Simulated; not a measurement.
# BBrH7NSi2: energies of removing a hydrogen

The task is energies of removing a hydrogen, for BBrH7NSi2. SMILES: BN([SiH3])[SiH2]Br.

Computed with the Python package of the program. Level of theory: r2SCAN/def2-SVP.

## (1) Starting point

Bond lengths: B1–N2 1.527 Å, N2–Si3 1.795 Å, N2–Si4 1.798 Å, Si4–Br5 2.264 Å, B1–H6 1.183 Å, B1–H7 1.183 Å, Si3–H8 1.471 Å, Si3–H9 1.471 Å, Si3–H10 1.471 Å, Si4–H11 1.471 Å, Si4–H12 1.471 Å. Angles (14 of 18 angles, heavy atoms first): B1–N2–Si3 108.5°, B1–N2–Si4 108.8°, Si3–N2–Si4 108.0°, N2–Si4–Br5 112.0°, N2–B1–H6 119.0°, N2–B1–H7 119.0°, N2–Si3–H8 110.5°, N2–Si3–H9 109.7°, N2–Si3–H10 109.5°, N2–Si4–H11 109.6°, N2–Si4–H12 109.2°, Br5–Si4–H11 109.2°, Br5–Si4–H12 108.7°, H6–B1–H7 113.5°.

No structure file is read: the coordinates are typed or built in the script.

## (2) Script

Contents of bde.py:

```python
# -*- coding: utf-8 -*-
"""X-H bond energies of BBrH7NSi2 without relaxation."""

import dft as az


def single_point(molecule, charge=0, unpaired=0):
    calc = molecule.calculation().basis(gaussian="def2-SVP").functional("r2scan")
    if charge:
        calc = calc.charge(charge)
    if unpaired:
        calc = calc.spin("collinear", total=unpaired)
    report = calc.run(threads=1, backend="cpu").report
    if report["published_state_doubts"]:
        print("  doubts:", report["published_state_doubts"])
    return report["free_energy_ev"]

def without(molecule, index):
    rest = az.Crystal.molecule()
    for i, site in enumerate(molecule.cartesian_sites):
        if i != index:
            rest = rest.atom(site.symbol, site.position_ang)
    return rest

geometry_ang = [
    ("B", [-0.3519, 1.3036, -0.9543]),
    ("N", [-0.1734, 0.5852, 0.3808]),
    ("Si", [-1.2982, -0.8131, 0.4286]),
    ("Si", [1.5067, -0.0488, 0.479]),
    ("Br", [2.0347, -1.3306, -1.3104]),
    ("H", [-1.4443, 1.5801, -1.3143]),
    ("H", [0.4692, 2.0819, -1.3003]),
    ("H", [-1.0784, -1.6897, -0.7326]),
    ("H", [-1.0858, -1.5782, 1.6667]),
    ("H", [-2.6862, -0.3269, 0.4064]),
    ("H", [1.6617, -0.8446, 1.7065]),
    ("H", [2.4459, 1.0812, 0.5438]),
]
bbrh7nsi2 = az.Crystal.molecule()
for symbol, xyz in geometry_ang:
    bbrh7nsi2 = bbrh7nsi2.atom(symbol, xyz)

whole = single_point(bbrh7nsi2, 0)
hydrogen = single_point(az.Crystal.molecule().atom("H", (0, 0, 0)), 0, 1)
print(f"E(molecule) = {whole:.5f} eV, E(H) = {hydrogen:.5f} eV")
for index in [6, 9, 11]:
    radical = single_point(without(bbrh7nsi2, index), 0, 1)
    print(f"H{index}: homolysis {23.060548 * (radical + hydrogen - whole):.1f} kcal/mol")
    anion = single_point(without(bbrh7nsi2, index), -1)
    print(f"H{index}: loss of a proton {23.060548 * (anion - whole):.1f} kcal/mol")
```

## (3) What the engine is handed

The engine receives this input (first run):

```yaml
crystal:
  periodic: [false, false, false]
  atoms:
    - { symbol: B, position_ang: [-0.3519, 1.3036, -0.9543] }
    - { symbol: "N", position_ang: [-0.1734, 0.5852, 0.3808] }
    - { symbol: Si, position_ang: [-1.2982, -0.8131, 0.4286] }
    - { symbol: Si, position_ang: [1.5067, -0.0488, 0.479] }
    - { symbol: Br, position_ang: [2.0347, -1.3306, -1.3104] }
    - { symbol: H, position_ang: [-1.4443, 1.5801, -1.3143] }
    - { symbol: H, position_ang: [0.4692, 2.0819, -1.3003] }
    - { symbol: H, position_ang: [-1.0784, -1.6897, -0.7326] }
    - { symbol: H, position_ang: [-1.0858, -1.5782, 1.6667] }
    - { symbol: H, position_ang: [-2.6862, -0.3269, 0.4064] }
    - { symbol: H, position_ang: [1.6617, -0.8446, 1.7065] }
    - { symbol: H, position_ang: [2.4459, 1.0812, 0.5438] }
basis:
  gaussian:
    orbitals: def2-SVP
hamiltonian:
  xc: r2scan
```

## (4) The run

Run with:

```bash
python bde.py
```

Log:

```text
E(molecule) = -88065.67620 eV, E(H) = -13.58417 eV
H6: homolysis 99.6 kcal/mol
H6: loss of a proton 413.8 kcal/mol
H9: homolysis 92.3 kcal/mol
H9: loss of a proton 383.5 kcal/mol
H11: homolysis 90.7 kcal/mol
H11: loss of a proton 378.6 kcal/mol
```

It took 1.9 min on 1 thread of Arm Neoverse V1, shared host; peak memory 0.33 GiB.

## (5) Inputs of later runs

The engine's inputs for some of the other runs:

Run 3, against run 1:

```diff
@@ -10 +9,0 @@
-    - { symbol: H, position_ang: [0.4692, 2.0819, -1.3003] }
@@ -20,0 +20,3 @@
+magnetization:
+  spin_polarized: true
+  initial_magnetization: 1.0
```

Run 5, against run 1:

```diff
@@ -13 +12,0 @@
-    - { symbol: H, position_ang: [-2.6862, -0.3269, 0.4064] }
@@ -20,0 +20,3 @@
+magnetization:
+  spin_polarized: true
+  initial_magnetization: 1.0
```

Run 8, against run 1:

```diff
@@ -15 +14,0 @@
-    - { symbol: H, position_ang: [2.4459, 1.0812, 0.5438] }
@@ -20,0 +20 @@
+total_charge: -1.0
```

## (6) What the script built

Run 8 starts from these 11 atoms:

```xyz
11

B    -0.352    1.304   -0.954
N    -0.173    0.585    0.381
Si   -1.298   -0.813    0.429
Si    1.507   -0.049    0.479
Br    2.035   -1.331   -1.310
H    -1.444    1.580   -1.314
H     0.469    2.082   -1.300
H    -1.078   -1.690   -0.733
H    -1.086   -1.578    1.667
H    -2.686   -0.327    0.406
H     1.662   -0.845    1.706
```

## (7) Run by run

From the records of these 8 runs:

| run | system | unpaired or total moment | energy (eV) | <S²> | SCF cycles | CPU time (s) |
| --- | --- | --- | --- | --- | --- | --- |
| 1 | BBrH7NSi2 | not set | -88065.6762 | 0.00 | 17 | 10 |
| 2 | H | 1 | -13.5842 | 0.75 | 5 | 0.29 |
| 3 | BBrH6NSi2 | 1 | -88047.7722 | 0.75 | 18 | 19 |
| 4 | BBrH6NSi2, charge -1 | not set | -88047.7312 | 0.00 | 29 | 15 |
| 5 | BBrH6NSi2 | 1 | -88048.0898 | 0.75 | 20 | 21 |
| 6 | BBrH6NSi2, charge -1 | not set | -88049.0476 | 0.00 | 24 | 13 |
| 7 | BBrH6NSi2 | 1 | -88048.1572 | 0.75 | 21 | 22 |
| 8 | BBrH6NSi2, charge -1 | not set | -88049.2589 | 0.00 | 23 | 13 |

Totals carry meaning only in balanced differences at one level of theory.

## (8) Results

| quantity | value |
| --- | --- |
| weakest bond to hydrogen among those tried (homolysis) | H11 (counted from 0), 90.7 kcal/mol |
| easiest loss of a proton among those tried | H11, 378.6 kcal/mol |
| runs compared | 8 |

Atoms are numbered as in the script, from 0. The fragments aren't relaxed and zero-point energy is left out, so these aren't bond dissociation enthalpies. Losing a bare proton in the gas phase costs far more than homolysis, as charges must be parted. All 8 runs converged, in 5 to 29 cycles. Reading the output:
- The geometry is a force-field or estimated start, not a minimum of this method, and the basis set is short of its limit. All parts are taken at fixed geometry, without zero-point energy.
- The spin-orbit lowering of heavy atoms is left out.
- Anions want diffuse functions, which this basis lacks.
